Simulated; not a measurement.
# HF/6-31G(d) (spherical functions) run of C4H12N2 (1,2-diamino-2-methylpropane)

What is the electronic atomisation energy of C4H12N2 (1,2-diamino-2-methylpropane) at HF/6-31G* (spherical functions)? 

Program for the calculation: unnamed code.

21 further runs of the same task are left out: 21 set aside as unsound or not needed. Runs told in other sessions of the task aren't counted.

### Step 1. The structure to begin with

The species is C4H12N2 (18 atoms), meant as a singlet with charge 0. SMILES: `CC(C)(N)CN`. Geometry: relaxed at PBE0-D4/def2-TZVP. This is one conformer, not always the lowest.

Some bond lengths: C1–C2 1.521 Å, C2–C3 1.526 Å, C2–N4 1.464 Å, C2–C5 1.539 Å, C5–N6 1.446 Å, C1–H7 1.091 Å, C1–H8 1.094 Å, C1–H9 1.093 Å, C3–H10 1.094 Å, C3–H11 1.094 Å, C3–H12 1.094 Å, N4–H13 1.014 Å, N4–H14 1.013 Å, C5–H15 1.098 Å, C5–H16 1.094 Å, N6–H17 1.012 Å. Some angles: C1–C2–C3 109.9°, C1–C2–N4 107.8°, C1–C2–C5 110.9°, C3–C2–N4 112.7°, C3–C2–C5 108.7°, N4–C2–C5 106.8°, C2–C5–N6 116.5°, C2–C1–H7 110.9°, C2–C1–H8 110.7°, C2–C1–H9 110.9°.

### Step 2. The energy at HF/6-31G(d) (spherical functions)

File molecule.yaml:

```yaml
crystal:
  periodic: [false, false, false]
  atoms:
    - symbol: C
      position_ang: [0.301270, -1.355490, 0.576760]
    - symbol: C
      position_ang: [0.161200, -0.068200, -0.220300]
    - symbol: C
      position_ang: [1.533350, 0.400300, -0.697460]
    - symbol: "N"
      position_ang: [-0.763140, -0.324680, -1.326430]
    - symbol: C
      position_ang: [-0.469870, 1.043080, 0.637610]
    - symbol: N
      position_ang: [-1.790700, 0.780650, 1.164300]
    - symbol: H
      position_ang: [-0.674710, -1.717820, 0.904560]
    - symbol: H
      position_ang: [0.762010, -2.139460, -0.031720]
    - symbol: H
      position_ang: [0.933180, -1.203010, 1.455020]
    - symbol: H
      position_ang: [2.209070, 0.588530, 0.142120]
    - symbol: H
      position_ang: [1.998060, -0.351650, -1.341370]
    - symbol: H
      position_ang: [1.446640, 1.328390, -1.270830]
    - symbol: H
      position_ang: [-0.761280, 0.458290, -1.971340]
    - symbol: H
      position_ang: [-0.469550, -1.138890, -1.853300]
    - symbol: H
      position_ang: [-0.519110, 1.947970, 0.017280]
    - symbol: H
      position_ang: [0.204060, 1.280450, 1.466690]
    - symbol: H
      position_ang: [-1.747850, 0.108200, 1.919160]
    - symbol: H
      position_ang: [-2.352570, 0.363330, 0.429290]
basis:
  gaussian: {orbitals: 6-31G_st_-spherical.json}
output: {orbitals: {seedname: orbitals}}
accuracy: high
hamiltonian: {xc: hf}
```

The basis set 6-31G* is read from a file made from the Basis Set Exchange's data (not shown).

Command:

```
$ dft run molecule.yaml --threads 1 --pin off --max-ram 3480MiB --events-out events.jsonl --progress --plain --runs-dir runs
```

The log of the run:

```text
Warning: RAYON_NUM_THREADS=1 ignored (pool sized by the plan → 1); use --threads N
Functional definition: HF
  name "HF"
  exchange = exact_x
  correlation = 0
2838 factors; integrals over basis functions are off by at most 3.5e-9 eV
mean field evaluation 1: about -7270.4769 eV, gradient 4.0e1 eV
mean field evaluation 2: about -7270.4774 eV, gradient 4.0e1 eV
mean field evaluation 4: about -7274.6126 eV, gradient 4.1e0 eV
mean field evaluation 8: about -7274.6615 eV, gradient 1.5e-4 eV
mean field -7274.66148533 eV, -267.3388786433 hartree, gradient 2.5e-8 eV, S^2 0.000000; 0 other end points of the search recorded, 0 dependent functions left out
reference -7274.66148533 eV, -267.3388786433 hartree; 25, 25 occupied and 83, 83 virtual orbitals, 2838 factors
Total energy: -7274.66148533 eV, -267.3388786433 hartree
```

Wall time 6 s (1 thread of Arm Neoverse V2, shared host); peak memory 0.41 GiB.

### Step 3. The C atom, same level

File input.yaml:

```yaml
crystal:
  periodic: [false, false, false]
  atoms:
    - symbol: C
      position_ang: [0.000000, 0.000000, 0.000000]
basis:
  gaussian:
    orbitals: 6-31G_st_-spherical.json
accuracy: high
hamiltonian:
  xc: hf
magnetization:
  spin_polarized: true
  initial_magnetization: 2
```

The basis set 6-31G* is read from a file made from the Basis Set Exchange's data (not shown).

Run the same way, it converges to -37.68058 Eh (log not shown).

### Step 4. The H atom, same level

File input.yaml:

```yaml
crystal:
  periodic: [false, false, false]
  atoms:
    - {symbol: H, position_ang: [0.000000, 0.000000, 0.000000]}
basis:
  gaussian:
    orbitals: "6-31G*"
accuracy: high
magnetization:
  spin_polarized: true
  initial_magnetization: 1
hamiltonian:
  xc: hf
```

Run the same way, it converges to -0.49823 Eh (log not shown).

### Step 5. The N atom, same level

File molecule.yaml:

```yaml
crystal:
  periodic: [false, false, false]
  atoms:
    - {symbol: "N", position_ang: [0.000000, 0.000000, 0.000000]}
basis:
  gaussian:
    orbitals: 6-31G_st_-spherical.json
accuracy: high
hamiltonian:
  xc: hf
magnetization:
  spin_polarized: true
  initial_magnetization: 3
```

The basis set 6-31G* is read from a file made from the Basis Set Exchange's data (not shown).

Run the same way, it converges to -54.38501 Eh (log not shown).

### Step 6. Summary of results

At HF/6-31G* (spherical functions):

| quantity | value |
| --- | --- |
| molecule: total energy | -267.33888 Eh |
| molecule: HOMO energy | -10.01 eV |
| molecule: LUMO energy | 5.49 eV |
| molecule: HOMO–LUMO gap | 15.51 eV |
| C atom: total energy | -37.68058 Eh |
| C atom: ⟨S²⟩ | 2.005 |
| H atom: total energy | -0.49823 Eh |
| H atom: ⟨S²⟩ | 0.750 |
| N atom: total energy | -54.38501 Eh |
| N atom: ⟨S²⟩ | 3.755 |
| electronic atomisation energy | 50.824 eV |

Taking the molecule apart into free atoms costs 50.82 eV (1172 kcal/mol), before zero-point energy and without spin-orbit coupling. Hartree–Fock lacks the correlation of the bonding pairs, which as a rule makes this value much too low; in minimal bases other errors can mask that.
